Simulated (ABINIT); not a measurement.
InPt2:

```xyz
3
Lattice="0.0000 3.1024 3.1024 3.1024 0.0000 3.1024 3.1024 3.1024 0.0000" Properties=species:S:1:pos:R:3 pbc="T T T"
In    0.0000    0.0000    0.0000
Pt    1.5512    1.5512    1.5512
Pt    4.6536    4.6536    4.6536
```

The cell was built by a generator and needn't be a form met in nature.

```yaml
Program: ABINIT 10.8.3 (patched build)
Task: single point
Functional: PBE
Potentials_or_basis: JTH PAW PBE v2.0
Cutoff: 599 eV
k_mesh: 8 × 8 × 8
Occupations: fermi-dirac, width 0.05 eV
Spin: no spin polarisation
```

On this cell: pressure -0.1 GPa; largest force zero by symmetry; band gap on the k mesh none (metal or under the smearing width).

The same run follows on a disturbed copy (atoms moved at random, drawn with an rms of 0.05 Å):

```
CELL_PARAMETERS angstrom
0.00000 3.10240 3.10240
3.10240 0.00000 3.10240
3.10240 3.10240 0.00000
ATOMIC_POSITIONS crystal
In 0.00151 0.01101 0.99023
Pt 0.25701 0.24963 0.25501
Pt 0.76187 0.72945 0.75997
```

Question: What changes?

Answer: The energy (extrapolated to zero smearing) moves by +22.2 meV/atom; pressure 0.6 GPa; largest force 1.230 eV/Å; band gap on the k mesh none (metal or under the smearing width).

Forces in eV/Å, atoms in the order of the input:
```
In  -0.284  1.021 -0.624
Pt  -0.145 -0.354  0.075
Pt   0.429 -0.667  0.549
```

Stress tensor (GPa, compression positive):
```
 0.77 -1.49  0.98
-1.49  0.35 -1.71
 0.98 -1.71  0.67
```

Caveats: the atomic spheres overlap (some runs).

Time and hardware: of two timed runs behind this (PBE single point; inputs of 3 atoms), the shorter needed 55 s of wall time and the longer 8.3 min, on one thread of Intel Xeon 6975P-C (Granite Rapids). Launch command: `abinit run.abi > log 2>&1`. The hosts were shared with other jobs, which can slow a run.
